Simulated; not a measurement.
# W4CSe8O: the cost of one run

Program: an electronic-structure code. Level of theory: DFT PBE+D3(BJ), scalar-relativistic, plane waves, PAW. These are calculated values, not measurements.

4 further runs of the same task are left out: 4 set aside as unsound or not needed.

**1. Starting point**

It takes space group P-6m2 (No. 187, hexagonal). Conventional cell: a = 3.286 Å, b = 3.286 Å, c = 32.000 Å, α = 90.00°, β = 90.00°, γ = 120.00°. Around W (site symmetry -6m2) lie 6 Se at 2.54 Å. Se (site symmetry 3m) is surrounded by 3 W at 2.54 Å.

Structure file:

```xyz
3
Lattice="3.2858 0.0000 0.0000 -1.6429 2.8455 0.0000 0.0000 0.0000 32.0000" Properties=species:S:1:pos:R:3 pbc="T T T"
W     0.0000    0.0000   16.0000
Se    0.0000    1.8970   17.6844
Se    0.0000    1.8970   14.3156
```

This sheet was relaxed beforehand with the same method; its gap on the mesh is 1.67 eV.

**4. Plan of the scan**

Atoms count from 1 in the order of the input.

CO (O end down) is moved over the surface cell at a fixed height above a rigid substrate; the origin of the map has the adsorbate above Se5; the height is held at 3.10 Å.

First coordinate, position of O13 along the first surface vector, from above Se5: 6 values from 0.000 to 0.833, periodic. Second coordinate, position of O13 along the second surface vector, from above Se5: 6 values from 0.000 to 0.833, periodic.

Nothing else is relaxed. Points are written as (first, second).

The two vectors of the plane (Å): (3.286, 0.000, 0.000); (-1.643, 2.845, 0.000).

(The set-up runs are not shown.)

**5. Grid point (0/6, 0/6) of the map's two axes**

Input file input.yaml:

```yaml
crystal:
  lattice:
    - [6.571506162, 0.0, 0.0]
    - [-3.285753081, 5.6910912774, 0.0]
    - [0.0, 0.0, 22.5187097856]
  atoms:
    - { symbol: W, position: [0.0, 0.0, 0.2524280897] }
    - { symbol: W, position: [0.0, 0.5, 0.2524280897] }
    - { symbol: W, position: [0.5, 0.0, 0.2524280897] }
    - { symbol: W, position: [0.5, 0.5, 0.2524280897] }
    - { symbol: Se, position: [0.1666666667, 0.3333333333, 0.3272261091] }
    - { symbol: Se, position: [0.1666666667, 0.8333333333, 0.3272261091] }
    - { symbol: Se, position: [0.6666666667, 0.3333333333, 0.3272261091] }
    - { symbol: Se, position: [0.6666666667, 0.8333333333, 0.3272261091] }
    - { symbol: Se, position: [0.1666666667, 0.3333333333, 0.1776300702] }
    - { symbol: Se, position: [0.1666666667, 0.8333333333, 0.1776300702] }
    - { symbol: Se, position: [0.6666666667, 0.3333333333, 0.1776300702] }
    - { symbol: Se, position: [0.6666666667, 0.8333333333, 0.1776300702] }
    - { symbol: O, position: [0.1666666667, 0.3333333333, 0.4648894135] }
    - { symbol: C, position: [0.1666666667, 0.3333333333, 0.5159580587] }
basis:
  ecutwfc: 420
kpoints:
  mp_grid: { grid: [6, 6, 1] }
hamiltonian:
  xc: pbe
  pseudopotentials: { kind: paw, paw: { folder: soft_1 } }
  dispersion: d3bj
scf:
  occupations: { method: gaussian, width: 0.05 }
output:
  forces: true
  eigenvalues: true
efield:
  axis: 3
  dipole_correction: true
  ramp_width: 0.04
```

Command:

```sh
$ dft run input.yaml --threads 2 --pin off --max-ram 6144MiB --backend cpu --events-out ev --progress --plain --runs-dir out
```

**Question.** How long does this run take on 2 threads of Intel Xeon 6975P-C (Granite Rapids), shared host, and how much memory does it need?

About 23 s, with a peak of 1.7 GiB.
